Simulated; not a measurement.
Geometry optimisation, DFT PBE, scalar-relativistic, plane waves, PAW.

Input:

```yaml
crystal:
  lattice:
    - [-4.394, -4.394, 0.0]
    - [4.394, -4.394, 0.0]
    - [0.0, 0.0, 7.238]
  atoms:
    - { symbol: Ba, position: [0.25, 0.75, 0.2091] }
    - { symbol: Ba, position: [0.25, 0.25, 0.7909] }
    - { symbol: H, position: [0.5, 0.5, 0.0] }
    - { symbol: H, position: [0.0, 0.5, 0.0] }
    - { symbol: Cl, position: [0.25, 0.75, 0.6526] }
    - { symbol: Cl, position: [0.25, 0.25, 0.3474] }
    - { symbol: Ba, position: [0.75, 0.25, 0.2091] }
    - { symbol: Ba, position: [0.75, 0.75, 0.7909] }
    - { symbol: H, position: [0.0, 0.0, 0.0] }
    - { symbol: H, position: [0.5, 0.0, 0.0] }
    - { symbol: Cl, position: [0.75, 0.25, 0.6526] }
    - { symbol: Cl, position: [0.75, 0.75, 0.3474] }
    - { symbol: F, position: [0.01010288, 0.49672225, 0.6886518] }
total_charge: -1
basis:
  ecutwfc: 420.0
kpoints:
  mp_grid: { grid: [2, 2, 2] }
hamiltonian:
  xc: pbe
scf:
  occupations: { method: fermi_dirac, width: 0.02 }
  lower_state_search: "off"
relax:
  f_tol: 0.03
  max_steps: 60
  adjacent_minimum: "off"
output:
  write_density: true
  write_potential: true
  elf: true
  volumetric_format: npy
```

Run as:

```bash
$ dft run input.yaml --threads 1 --pin off --max-ram 3072MiB --backend cpu --events-out ev --progress --plain --runs-dir out
```

Question: Where does it end, and by what steps?

Answer: It converged. Limits of this set-up: charged cell in a uniform background, uncorrected. After 6 steps the energy has fallen by 2.067 eV; F13 moved furthest, 0.76 Å.

```tsv
step	energy less start (eV)	largest force component (eV/Å)	accepted
0	0.0000	4.139	yes
1	-1.2003	2.001	yes
2	-1.7923	0.625	yes
3	-1.9911	0.275	yes
4	-2.0419	0.249	yes
5	-2.0636	0.078	yes
6	-2.0668	0.019	yes
```

```xyz
13
Lattice="-4.3940 -4.3940 0.0000 4.3940 -4.3940 0.0000 0.0000 0.0000 7.2380" Properties=species:S:1:pos:R:3
Ba 2.192 -4.387 1.611
Ba 0.146 -2.199 5.732
H -0.005 -4.396 0.069
H 2.192 -2.199 0.143
Cl 2.192 -4.854 4.852
Cl -0.120 -2.199 2.425
Ba -2.202 -4.405 1.611
Ba -0.155 -6.593 5.732
H -0.005 -0.002 0.069
H -2.201 -2.199 0.184
Cl -2.202 -3.939 4.852
Cl 0.111 -6.593 2.425
F 2.193 -2.199 4.231
```

The run took 42 s on 1 thread of Arm Neoverse V2, with other jobs on the host, peak memory 0.51 GiB.
